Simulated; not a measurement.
# Hf5Te: a closer look at a trial structure

Aim: for this structure of Hf5Te, compute bands, density of states and charges.

Program: an electronic-structure code. Level of theory: DFT PBE, scalar-relativistic, plane waves, PAW. These are calculated values, not measurements.

2 further runs of the same task are left out: 2 that didn't finish.

## (1) Starting point

The structure is cubic, space group F-43m (No. 216). Conventional cell: a = 8.273 Å, b = 8.273 Å, c = 8.273 Å, α = 90.00°, β = 90.00°, γ = 90.00°. Hf (site symmetry -43m) is surrounded by 12 Hf at 3.42 Å and 4 Te at 3.58 Å. Hf (site symmetry 3m) has 9 Hf at 2.86 to 3.42 Å and 3 Te at 3.44 Å as nearest neighbours. Te (site symmetry -43m) has 16 Hf at 3.44 to 3.58 Å as nearest neighbours.

Coordinates:

```
Hf Te
1.0
     0.00000    4.13642    4.13642
     4.13642    0.00000    4.13642
     4.13642    4.13642    0.00000
Hf Te
5 1
Direct
  0.25000 0.25000 0.25000
  0.62202 0.62202 0.62202
  0.13395 0.62202 0.62202
  0.62202 0.62202 0.13395
  0.62202 0.13395 0.62202
  0.00000 0.00000 0.00000
```

It is the end of an earlier relaxation with the same method, from a database cell with other species swapped in; it needn't be the stable form of this composition. At a tolerance of 0.05 Å it has space group F-43m (No. 216); it has 23.59 Å³/atom, an uncorrected energy of +0.34 eV/atom over the elements.

## (2) Static run: bands, density of states and charges

input.yaml reads:

```yaml
crystal:
  lattice:
    - [0.0, 4.1364242233, 4.1364242233]
    - [4.1364242233, 0.0, 4.1364242233]
    - [4.1364242233, 4.1364242233, 0.0]
  atoms:
    - { symbol: Hf, position: [0.25, 0.25, 0.25] }
    - { symbol: Hf, position: [0.6220153902, 0.6220153902, 0.6220153902] }
    - { symbol: Hf, position: [0.1339538294, 0.6220153902, 0.6220153902] }
    - { symbol: Hf, position: [0.6220153902, 0.6220153902, 0.1339538294] }
    - { symbol: Hf, position: [0.6220153902, 0.1339538294, 0.6220153902] }
    - { symbol: Te, position: [0.0, 0.0, 0.0] }
basis:
  ecutwfc: 420
kpoints:
  mp_grid: { grid: [8, 8, 8] }
  band_path:
    path:
      - [[0.0, 0.0, 0.0], [-0.5, -0.5, 0.0], [-0.375, -0.375, 0.25]]
      - [[-0.375, 0.0, 0.375], [0.0, 0.0, 0.0], [0.0, 0.0, 0.5], [-0.5, -0.25, 0.25], [-0.5, -0.5, 0.0]]
    npoints: 14
hamiltonian:
  xc: pbe
scf:
  occupations: { method: gaussian, width: 0.1 }
  n_extra_bands: 15
output:
  forces: true
  stress: true
  eigenvalues: true
  populations: true
  dos: { projected: true, de: 0.02, nscf_kmesh: { grid: [10, 10, 10] } }
  bader: true
  write_density: true
  write_potential: true
  elf: true
  volumetric_format: npy
```

Started as:

```console
$ dft run input.yaml --threads 1 --pin off --max-ram 2560MiB --backend cpu --events-out ev --progress --plain --runs-dir out
```

The program printed:

```text
Warning: RAYON_NUM_THREADS=1 ignored (pool sized by the plan → 1); use --threads N
scf.n_extra_bands = 15 over 73 filled bands (N_el = 146.0): the run solves 88 bands
Engine: dft, x86_64-unknown-linux-gnu
Pseudopotentials: kind: paw
Pseudopotential: Hf, paw, valence charge 26, recommended cutoff 420 eV (normal), Hf.paw
Pseudopotential: Te, paw, valence charge 16, recommended cutoff 420 eV (normal), Te.paw
Functional definition: PBE
  parameter kappa = 0.804
  parameter beta = 0.06672455060314922
  exchange = pbe_x(kappa = kappa, mu = beta*pi^2/3)
  correlation = pbe_c(beta = beta)
Crystal: 6 atoms, lattice volume = 141.548 Å³
Basis set: ecut = 420 eV, 2733 PW (Γ), exchange–correlation on 80×80×80 points (8 copies of the dense FFT grid, shifted against one another)
Bands: 88, of which v1, the nominal top of the filled ones, is band 73 counted from 1 (72 counted from 0)
Symmetry: 24 space group operations
Space group: F-43m (ITA 216), of the structure as read, at distance tolerance 5.2e-5 Å
k-points: 29 of 512 (time reversal used)
Non-local potential: Hf, projectors of the file, l = 0: 3, l = 1: 2, l = 2: 2, l = 3: 3
Non-local potential: Te, projectors of the file, l = 0: 2, l = 1: 2, l = 2: 2, l = 3: 2
PAW form: soft (Blöchl's): semilocal exchange-correlation on the pseudo side does not see the compensation charge
PAW one-centre angular grid: Hf, 590 points (default); XC on 64 Gauss nodes
PAW one-centre angular grid: Te, 590 points (default); XC on 64 Gauss nodes
Initial density: superposition of atomic densities (neutral atoms: chi_scale 0, normalization atom), corrected by the library's trained network
Initial wavefunctions: pseudopotential atomic-orbital guess
Functional: x = pbe(κ = 0.804, μ = 0.2195149727645171), c = pbe(β = 0.06672455060314922)
SCF iter   1: F=—  HF=-85584.802644 eV  |F-HF|=—  |Δ(HF+E_count)|=         —  Δρ=5.67e-3  dr2=8.89e-2  ethr=1.77e-3  ⟨swp⟩=5.5  Hψ=7823  notcnv=0  defer=31
preconditioner: auto → Kerker (q_TF=auto, 2.742 Å⁻¹)  [metal: Δε(μ)=0.013 eV  Ē_g=16.829 eV  σ=0.100 eV  W_gap=0.07  n_scr=58 (ndim 8)  ℏωp=35.0 eV  f_vac=0.000  D(μ)=11.08/eV (n_scr^D=136)]
SCF iter   2: F=—  HF=-85584.789993 eV  |F-HF|=—  |Δ(HF+E_count)|=   1.27e-2  Δρ=3.63e-3  dr2=3.54e-2  ethr=6.09e-5  ⟨swp⟩=2.0  Hψ=3137  notcnv=0  defer=32
SCF iter   3: F=—  HF=-85584.784945 eV  |F-HF|=—  |Δ(HF+E_count)|=   5.05e-3  Δρ=1.15e-3  dr2=3.59e-3  ethr=2.42e-5  ⟨swp⟩=2.0  Hψ=3732  notcnv=0  defer=32
SCF iter   4: F=—  HF=-85584.782327 eV  |F-HF|=—  |Δ(HF+E_count)|=   2.62e-3  Δρ=4.50e-4  dr2=3.92e-4  ethr=2.46e-6  ⟨swp⟩=2.0  Hψ=4472  notcnv=0  defer=32
SCF iter   5: F=—  HF=-85584.782292 eV  |F-HF|=—  |Δ(HF+E_count)|=   3.48e-5  Δρ=1.73e-4  dr2=2.60e-5  ethr=2.69e-7  ⟨swp⟩=2.0  Hψ=3738  notcnv=0  defer=32
SCF iter   6: F=—  HF=-85584.782304 eV  |F-HF|=—  |Δ(HF+E_count)|=   1.21e-5  Δρ=6.69e-5  dr2=5.61e-6  ethr=1.78e-8  ⟨swp⟩=2.0  Hψ=4467  notcnv=0  defer=32
SCF iter   7: F=—  HF=-85584.782297 eV  |F-HF|=—  |Δ(HF+E_count)|=   7.11e-6  Δρ=3.18e-5  dr2=1.56e-6  ethr=3.84e-9  ⟨swp⟩=2.0  Hψ=4469  notcnv=0  defer=32
SCF iter   8: F=-85584.782297 eV  HF=-85584.782297 eV  |F-HF|=2.86e-8  |Δ(HF+E_count)|=   1.06e-7  Δρ=8.50e-6  dr2=8.59e-8  ethr=6.85e-11  ⟨swp⟩=13.6  Hψ=21818  notcnv=0
SCF 1 converged in 8 iterations: F = -85584.782297 eV  dr2 = 8.59e-8
NSCF: frozen V_eff on 86 k-points
NSCF: frozen V_eff on 47 k-points
SCF converged after 8 iterations
Free energy (F): -85584.782297 eV
Harris-Foulkes:  -85584.782297 eV  (|F-HF|=2.86e-8)
Internal energy: -85584.725820 eV  (E = F + TS)
E sigma→0 (E₀):  -85584.754058 eV
Entropy (-TS):   -0.056478 eV (-9.413 meV/atom)
Fermi energy:    17.985506 eV
--- Per-component energies (eV) ---
  E_band       = -170.577139
  E_kinetic    = 2309.399739
  E_local      = -28614.491295  (includes V_loc(G=0)·N_el)
  E_nonlocal   = -6532.056503
  E_hartree    = 13688.077180
  E_xc         = -1626.363658
  E_vxc        = -1437.309248  (∫ρ·V_xc dr)
  E_paw        = -39302.126193  (= ΣΔE_a)
  E_vpaw       = 6727.716478  (= ΣTr[D̂ρ^β])
  E_aug_tail   = -0.000180  (compensation charges beyond the density's cutoff)
  E_ewald      = -25507.164909
  E_smearing   = -0.056478  (= −TS)
  E_closure    = -0.000000  (closes the sum)
  Σ components = -85584.782297   (vs F -85584.782297, Δ=0.00e0)
--- Forces (eV/Å), atoms counted from 1 ---
  atom   1  Hf    -0.00000000     0.00000000     0.00000000
  atom   2  Hf     0.00159126     0.00159126     0.00159126
  atom   3  Hf     0.00159126    -0.00159126    -0.00159126
  atom   4  Hf    -0.00159126    -0.00159126     0.00159126
  atom   5  Hf    -0.00159126     0.00159126    -0.00159126
  atom   6  Te    -0.00000000     0.00000000    -0.00000000
  max |Σ_I F_I| component: 4.50e-17 eV/Å
--- Stress (GPa, compression-positive) ---
        0.009702       0.000000       0.000000
        0.000000       0.009702      -0.000000
        0.000000      -0.000000       0.009702
  P = ⅓ Tr σ = 0.0097 GPa (0.097 kbar)
--- Band table (eV; the first three rows and the last of 29) ---
  k-point 0: bands = ["-44.2276", "-43.6189", "-43.5012", "-43.5012", "-43.5012", "-19.7303", "-19.7303", "-19.7292", "-19.7292", "-19.7292", "-13.1768", "-12.8582", "-12.8582", "-12.8582", "-12.5904", "-12.5904", "-12.5904", "-12.4628", "-12.4628", "-11.9697", "-11.9697", "-11.9697", "-11.7207", "-11.7207", "-11.7207", "5.7597", "5.7916", "5.7916", "5.7916", "5.8000", "5.8000", "5.8000", "5.9156", "6.4204", "6.4315", "6.4315", "6.4315", "6.4363", "6.4363", "6.4534", "6.4534", "6.4534", "6.4542", "6.4542", "6.4542", "6.4727", "6.4819", "6.4819", "6.4819", "6.4853", "6.5105", "6.5105", "6.5191", "6.5191", "6.5191", "6.5279", "6.5279", "6.5279", "6.5556", "6.5556", "6.5556", "12.5289", "13.6893", "13.6893", "13.6893", "15.2009", "15.5022", "15.5022", "15.5022", "17.4792", "17.4792", "17.7297", "17.7297", "17.7297", "18.5827", "18.5827", "20.6542", "20.6542", "20.6542", "20.9289", "21.9084", "21.9084", "22.0708", "22.0708", "22.0708", "22.3903", "22.3903", "22.3903"]
  k-point 1: bands = ["-44.2276", "-43.6159", "-43.5043", "-43.5012", "-43.5012", "-19.7303", "-19.7303", "-19.7292", "-19.7292", "-19.7292", "-13.1464", "-12.8566", "-12.8566", "-12.8527", "-12.5867", "-12.5799", "-12.5799", "-12.4534", "-12.4534", "-11.9871", "-11.9871", "-11.9697", "-11.7689", "-11.7272", "-11.7272", "5.7643", "5.7916", "5.7916", "5.7916", "5.7997", "5.8001", "5.8001", "5.9430", "6.4226", "6.4321", "6.4337", "6.4337", "6.4377", "6.4377", "6.4528", "6.4542", "6.4542", "6.4548", "6.4548", "6.4553", "6.4712", "6.4818", "6.4818", "6.4828", "6.4846", "6.5093", "6.5093", "6.5173", "6.5173", "6.5187", "6.5242", "6.5278", "6.5278", "6.5514", "6.5514", "6.5556", "12.3979", "13.7233", "13.7233", "13.7797", "15.3568", "15.5746", "15.5746", "15.7377", "17.5183", "17.5183", "17.5563", "17.6434", "17.6434", "18.6434", "18.6434", "20.3897", "20.6601", "20.6601", "20.7219", "21.7405", "21.7405", "21.9313", "21.9313", "22.0122", "22.0158", "22.4261", "22.4261"]
  k-point 2: bands = ["-44.2275", "-43.6078", "-43.5125", "-43.5012", "-43.5012", "-19.7303", "-19.7303", "-19.7292", "-19.7292", "-19.7292", "-13.0701", "-12.8541", "-12.8541", "-12.8375", "-12.5666", "-12.5544", "-12.5544", "-12.4210", "-12.4210", "-12.0396", "-12.0396", "-11.9696", "-11.9011", "-11.7407", "-11.7407", "5.7714", "5.7915", "5.7915", "5.7916", "5.7993", "5.8002", "5.8002", "6.0131", "6.4273", "6.4350", "6.4386", "6.4386", "6.4418", "6.4418", "6.4513", "6.4545", "6.4545", "6.4584", "6.4598", "6.4598", "6.4663", "6.4816", "6.4816", "6.4825", "6.4861", "6.5036", "6.5036", "6.5146", "6.5146", "6.5146", "6.5178", "6.5276", "6.5276", "6.5403", "6.5403", "6.5556", "12.1558", "13.8051", "13.8051", "14.1047", "15.3175", "15.7617", "15.7617", "16.5574", "17.3455", "17.4088", "17.4088", "17.7533", "17.7533", "18.6763", "18.6763", "19.6703", "20.1543", "20.6264", "20.6264", "21.2474", "21.2474", "21.6501", "21.6978", "21.6978", "21.8799", "22.6154", "22.6154"]
  k-point 28: bands = ["-44.2274", "-43.5770", "-43.5438", "-43.5012", "-43.5012", "-19.7302", "-19.7302", "-19.7292", "-19.7292", "-19.7292", "-12.8465", "-12.8459", "-12.8275", "-12.7454", "-12.5924", "-12.4945", "-12.4406", "-12.3365", "-12.3122", "-12.2080", "-12.1916", "-12.0658", "-12.0591", "-11.8380", "-11.8346", "5.7803", "5.7913", "5.7914", "5.7916", "5.7976", "5.8005", "5.8006", "6.1691", "6.4465", "6.4481", "6.4492", "6.4529", "6.4535", "6.4554", "6.4566", "6.4584", "6.4592", "6.4656", "6.4667", "6.4674", "6.4712", "6.4726", "6.4752", "6.4789", "6.4852", "6.4863", "6.4942", "6.4951", "6.4953", "6.5098", "6.5110", "6.5113", "6.5270", "6.5272", "6.5292", "6.5297", "12.8212", "13.1068", "13.2901", "15.3671", "15.7581", "16.0087", "16.5474", "17.1463", "17.2554", "17.4227", "17.4267", "17.5766", "18.3146", "18.4774", "18.6772", "18.9572", "19.4993", "19.5474", "19.7490", "20.4015", "20.7134", "21.3696", "21.8587", "21.9588", "22.0379", "22.3940", "22.5220"]
--- Löwdin populations: 6 sites ---
  site symbol       q [e]
     0     Hf     25.6347
     1     Hf     26.0182
     2     Hf     26.0182
     3     Hf     26.0182
     4     Hf     26.0182
     5     Te     15.8499
  spilling = 0.003031 (of n_electrons = 146.000000)
--- Bader charges: 6 sites ---
  site symbol  charge [e]  shift [e]
     0     Hf      0.7224     0.0000
     1     Hf      0.0292     0.0000
     2     Hf      0.0292     0.0000
     3     Hf      0.0292     0.0000
     4     Hf      0.0292     0.0000
     5     Te     -0.8393     0.0000
  estimated error of the sums over rays = 7.8e-4 e
```

Wall time 2.8 min (1 thread of Intel Xeon at 2.70GHz, shared host); peak memory 0.88 GiB.

Site by site:

```tsv
atom	Löwdin electrons	Bader charge (e)	Bader volume (Å³)
Hf1	25.63	+0.72	22.1
Hf2	26.02	+0.03	22.0
Hf3	26.02	+0.03	22.0
Hf4	26.02	+0.03	22.0
Hf5	26.02	+0.03	22.0
Te6	15.85	-0.84	31.5
```

The Löwdin counts miss 0.44 of the 146 electrons, which the atomic orbitals do not span, so they are no charges.

From bands.tsv, the levels nearest the Fermi level at the path's corners, in eV from the Fermi level:

```tsv
point	band 70	band 71	band 72	band 73	band 74	band 75	band 76	band 77
Γ	-0.51	-0.51	-0.26	-0.26	-0.26	0.60	0.60	2.67
X	-0.85	-0.25	-0.16	0.25	0.42	0.42	0.92	1.10
U	-0.75	-0.47	-0.46	-0.07	0.24	0.31	0.64	1.03
K	-0.75	-0.47	-0.46	-0.07	0.24	0.31	0.64	1.03
Γ	-0.51	-0.51	-0.26	-0.26	-0.26	0.60	0.60	2.67
L	-0.68	-0.68	0.03	0.07	0.07	0.48	0.49	0.49
W	-0.73	-0.56	-0.56	-0.41	0.33	0.49	0.69	0.97
X	-0.85	-0.25	-0.16	0.25	0.42	0.42	0.92	1.10
```

States per cell in windows of 1 eV, from dos.tsv and pdos.tsv (zero at the Fermi level):

```
from  to  total  Hf 6s  Hf 5d  Te 5p
  -6  -5   2.00   1.02   0.26   0.61
  -5  -4   4.04   0.60   1.07   2.28
  -4  -3   1.52   0.36   0.89   0.22
  -3  -2   4.01   0.91   2.63   0.34
  -2  -1   3.67   0.50   2.80   0.21
  -1   0   8.87   0.42   7.61   0.34
   0   1   7.37   0.44   6.15   0.11
   1   2   3.52   0.20   2.80   0.22
   2   3   5.90   0.22   4.87   0.32
```

The solved bands begin to run out at 4.3 eV, so nothing above is shown.

Below -6 eV lie 122 or so more states.

The maps below are laid out on this run's own conventional cell (a, b, c = 8.273, 8.273, 8.273 Å).

Density in a lattice plane of the grid's cell (edges 8.27 and 8.27 Å, at 0.122 of the third edge), which holds Hf.

Ten even steps from ' ' (0.10 e/Å³) to '@' (28.41 e/Å³):
```
                            ..::..              
                          ..**@@++..            
                          ..**@@++..            
                            ..::..              
                                                
                                        ..::..  
                                      ..++@@**..
                                      ..++@@**..
                                        ..::..  
                                                
    ..::..                                      
  ..**@@++..                                    
  ..**@@++..                                    
    ..::..                                      
                                                
                ..::..                          
              ..++@@**..                        
              ..++@@**..                        
                ..::..                          
                                                
```
Columns run along the first of these edges and rows up along the second, over one cell in 24 and 20 even steps from the bottom left corner. Atoms in the plane (fractional): Hf at (0.12, 0.38), Hf at (0.62, 0.88), Hf at (0.38, 0.12), Hf at (0.88, 0.62).

ELF in the same plane.

Values, 12 rows by 12 columns:
```
0.56 0.48 0.21 0.35 0.64 0.64 0.22 0.82 0.83 0.17 0.26 0.53
0.33 0.21 0.07 0.13 0.37 0.64 0.19 0.83 0.82 0.20 0.27 0.26
0.17 0.35 0.13 0.25 0.13 0.35 0.17 0.17 0.20 0.29 0.20 0.17
0.19 0.64 0.37 0.13 0.07 0.21 0.33 0.26 0.27 0.20 0.82 0.83
0.22 0.64 0.64 0.35 0.21 0.48 0.56 0.54 0.26 0.17 0.83 0.82
0.22 0.22 0.19 0.17 0.33 0.56 0.51 0.56 0.33 0.17 0.19 0.22
0.22 0.82 0.83 0.17 0.26 0.53 0.56 0.48 0.21 0.35 0.64 0.64
0.19 0.83 0.82 0.20 0.27 0.26 0.33 0.21 0.07 0.13 0.37 0.64
0.17 0.17 0.20 0.29 0.20 0.17 0.17 0.35 0.13 0.25 0.13 0.35
0.33 0.26 0.27 0.20 0.82 0.83 0.19 0.64 0.37 0.13 0.07 0.21
0.56 0.54 0.26 0.17 0.83 0.82 0.22 0.64 0.64 0.35 0.21 0.48
0.51 0.56 0.33 0.17 0.19 0.22 0.22 0.22 0.19 0.17 0.33 0.56
```
Columns run along the first of these edges and rows up along the second, over one cell in 12 and 12 even steps from the bottom left corner. Atoms in the plane (fractional): Hf at (0.12, 0.38), Hf at (0.62, 0.88), Hf at (0.38, 0.12), Hf at (0.88, 0.62).

Both are smooth fields of the valence electrons: close to the nuclei they are not physical.

Maxima of ELF outside the ion cores: 0.77 between the atoms, 1.9 Å from Hf; 0.59 beside Te, off the lines to its neighbours, 1.3 Å from Te.

## (3) Changing settings: occupations.method tetrahedron, width left out

input.yaml reads:

```yaml
crystal:
  lattice:
    - [0.0, 4.1364242233, 4.1364242233]
    - [4.1364242233, 0.0, 4.1364242233]
    - [4.1364242233, 4.1364242233, 0.0]
  atoms:
    - { symbol: Hf, position: [0.25, 0.25, 0.25] }
    - { symbol: Hf, position: [0.6220153902, 0.6220153902, 0.6220153902] }
    - { symbol: Hf, position: [0.1339538294, 0.6220153902, 0.6220153902] }
    - { symbol: Hf, position: [0.6220153902, 0.6220153902, 0.1339538294] }
    - { symbol: Hf, position: [0.6220153902, 0.1339538294, 0.6220153902] }
    - { symbol: Te, position: [0.0, 0.0, 0.0] }
basis:
  ecutwfc: 420
kpoints:
  mp_grid: { grid: [8, 8, 8] }
hamiltonian:
  xc: pbe
scf:
  occupations: { method: tetrahedron }
output:
  forces: true
  eigenvalues: true
  stress: true
```

Started as:

```console
$ dft run input.yaml --threads 1 --pin off --max-ram 2560MiB --backend cpu --events-out ev --progress --plain --runs-dir out
```

The program printed, shortened:

```text
Warning: output.forces, output.stress, relax.cell or npt_langevin: where a Kohn–Sham band that disperses or a degenerate level is filled in part under the method tetrahedron, the forces or the stress that this run publishes need not agree with its energy (scf.occupations.method in the [...]
Warning: RAYON_NUM_THREADS=1 ignored (pool sized by the plan → 1); use --threads N
[...]
[... 4 set-up lines as earlier in the session ...]
[...]
Crystal: 6 atoms, lattice volume = 141.548 Å³
Basis set: ecut = 420 eV, 2733 PW (Γ), exchange–correlation on 80×80×80 points (8 copies of the dense FFT grid, shifted against one another)
Bands: 88, of which v1, the nominal top of the filled ones, is band 73 counted from 1 (72 counted from 0)
[... 2 set-up lines as earlier in the session ...]
[...]
SCF converged after 8 iterations
Stability not checked: this state was not tested for a lower state beside it, because cold or Methfessel-Paxton smearing, or corrected tetrahedra, fill the levels in a way that the test cannot read (fill_not_monotonic; see scf.lower_state_search)
Free energy (F): -85584.752484 eV
[...]
E sigma→0 (E₀):  -85584.752484 eV
Entropy (-TS):   -0.000992 eV (-0.165 meV/atom)
Fermi energy:    17.988558 eV
[...]
--- Forces (eV/Å), atoms counted from 1 ---
  atom   1  Hf    -0.00000000    -0.00000000    -0.00000000
  atom   2  Hf    -0.00105942    -0.00105942    -0.00105942
  atom   3  Hf    -0.00105942     0.00105942     0.00105942
  atom   4  Hf     0.00105942     0.00105942    -0.00105942
  atom   5  Hf     0.00105942    -0.00105942     0.00105942
  atom   6  Te    -0.00000000     0.00000000    -0.00000000
[...]
--- Stress (GPa, compression-positive) ---
        0.008867      -0.000000       0.000000
        0.000000       0.008867      -0.000000
        0.000000      -0.000000       0.008867
  P = ⅓ Tr σ = 0.0089 GPa (0.089 kbar)
--- Band table (eV; the first three rows and the last of 29) ---
[...]
```

It took 32 s on 1 thread of Intel Xeon at 2.70GHz, shared host; peak memory 0.57 GiB.

```tsv
run	ending	energy change	pressure (GPa)	gap (eV)	force (eV/Å)	cycles	time
step 2	converged	0	0.0	0.00	0.00	8	2.8 min
variant	converged	+0.3 meV/atom (σ→0)	0.0	0.00	0.00	8	32 s
```

Changing the smearing leaves the energy as it was (+0.3 meV/atom).

## (4) Results

| quantity | value |
| --- | --- |
| gap | none (metal) |
| states at the Fermi level | 8.86 per eV per cell |
| Bader charges | Hf +0.03 to +0.72, Te -0.84 e |

What this shows: It comes out metallic. Of the projected weight within 0.25 eV of the Fermi level, the largest part is Hf 5d (91 %). Bader charges reach 0.8 e, so charge transfer in this metal is moderate. These runs have no spin-orbit coupling; with Hf, Te it would split and shift bands.
